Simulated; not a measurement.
# Be2Ag: relaxation and properties

This session takes Be2Ag and sets out to relax cell and atoms, compute bands, density of states and charges and compare with the cell as listed.

Method: DFT PBE, scalar-relativistic, plane waves, PAW.

## Step 1: Starting point

The structure is cubic, space group Fd-3m (No. 227). The conventional cell has a = 6.287 Å, b = 6.287 Å, c = 6.287 Å, α = 90.00°, β = 90.00°, γ = 90.00°. Be (site symmetry -3m) is surrounded by 6 Be at 2.22 Å. Around Ag (site symmetry -43m) lie 12 Be at 2.61 Å and 4 Ag at 2.72 Å.

As a file:

```cif
data_structure
_symmetry_space_group_name_H-M 'P 1'
_symmetry_Int_Tables_number 1
_cell_length_a 4.4456
_cell_length_b 4.4456
_cell_length_c 4.4456
_cell_angle_alpha 60.000
_cell_angle_beta 60.000
_cell_angle_gamma 60.000
_cell_volume 62.13
loop_
_atom_site_label
_atom_site_type_symbol
_atom_site_fract_x
_atom_site_fract_y
_atom_site_fract_z
_atom_site_occupancy
Be1 Be 0.62500 0.62500 0.62500 1
Be2 Be 0.12500 0.62500 0.62500 1
Be3 Be 0.62500 0.62500 0.12500 1
Be4 Be 0.62500 0.12500 0.62500 1
Ag1 Ag 0.00000 0.00000 0.00000 1
Ag2 Ag 0.25000 0.25000 0.25000 1
```

Source of the structure: the Crystallography Open Database.

(A quick probe on a coarse mesh, which set the mesh and smearing, is not shown.)

## Step 3: Coarse relaxation

The input, input.yaml:

```yaml
crystal:
  lattice:
    - [0.0, 3.1435, 3.1435]
    - [3.1435, 0.0, 3.1435]
    - [3.1435, 3.1435, 0.0]
  atoms:
    - { symbol: Be, position: [0.625, 0.625, 0.625] }
    - { symbol: Be, position: [0.125, 0.625, 0.625] }
    - { symbol: Be, position: [0.625, 0.625, 0.125] }
    - { symbol: Be, position: [0.625, 0.125, 0.625] }
    - { symbol: Ag, position: [0.0, 0.0, 0.0] }
    - { symbol: Ag, position: [0.25, 0.25, 0.25] }
basis:
  ecutwfc: 420
kpoints:
  mp_grid: { grid: [6, 6, 6] }
hamiltonian:
  xc: pbe
scf:
  occupations: { method: gaussian, width: 0.1 }
output:
  forces: true
  stress: true
  eigenvalues: true
relax:
  adjacent_minimum: "off"
  f_tol: 0.05
  max_steps: 80
  cell: { stress_tol: 0.5 }
```

Launch:

```
> dft run input.yaml --threads 1 --pin off --max-ram 2560MiB --backend cpu --events-out ev --progress --plain --runs-dir out
```

Further runs follow: the relaxation; bands, states and charges; back to the database's cell.

**Question.** What will these runs give? Wanted: relaxed cell; volume; formation energy; gap; states at the Fermi level; listed cell.

As calculated:

```
                                                               quantity                                                                      value
                                            relaxed cell (conventional)  a = 6.408 Å, b = 6.408 Å, c = 6.408 Å, α = 90.00°, β = 90.00°, γ = 90.00°
                                                   space group (0.01 Å)                                                            Fd-3m (No. 227)
                                                                 volume                                                              10.96 Å³/atom
formation energy (elements from runs with the same settings, not shown)                                                              +0.02 eV/atom
                                                                    gap                                                               none (metal)
                                              states at the Fermi level                                                       0.85 per eV per cell
                                                            listed cell            14.9 meV/atom above the relaxed cell, 8.2 GPa, gap none (metal)
```

What this shows: The relaxed volume is 5.9 % larger than at the start. PBE usually gives cells somewhat too large. There is no gap at this level. Held at the listed cell, the crystal is under 8.2 GPa and lies 14.9 meV/atom higher.

Wall-clock times with 6 atoms in the input: PBE single point (3 runs), 1.7 s to 2.9 min each; PBE cell relaxation (2 runs), 6 to 16 s each. They ran on one thread (processor not recorded). Each time covers all that its run computed. The program was a development build.
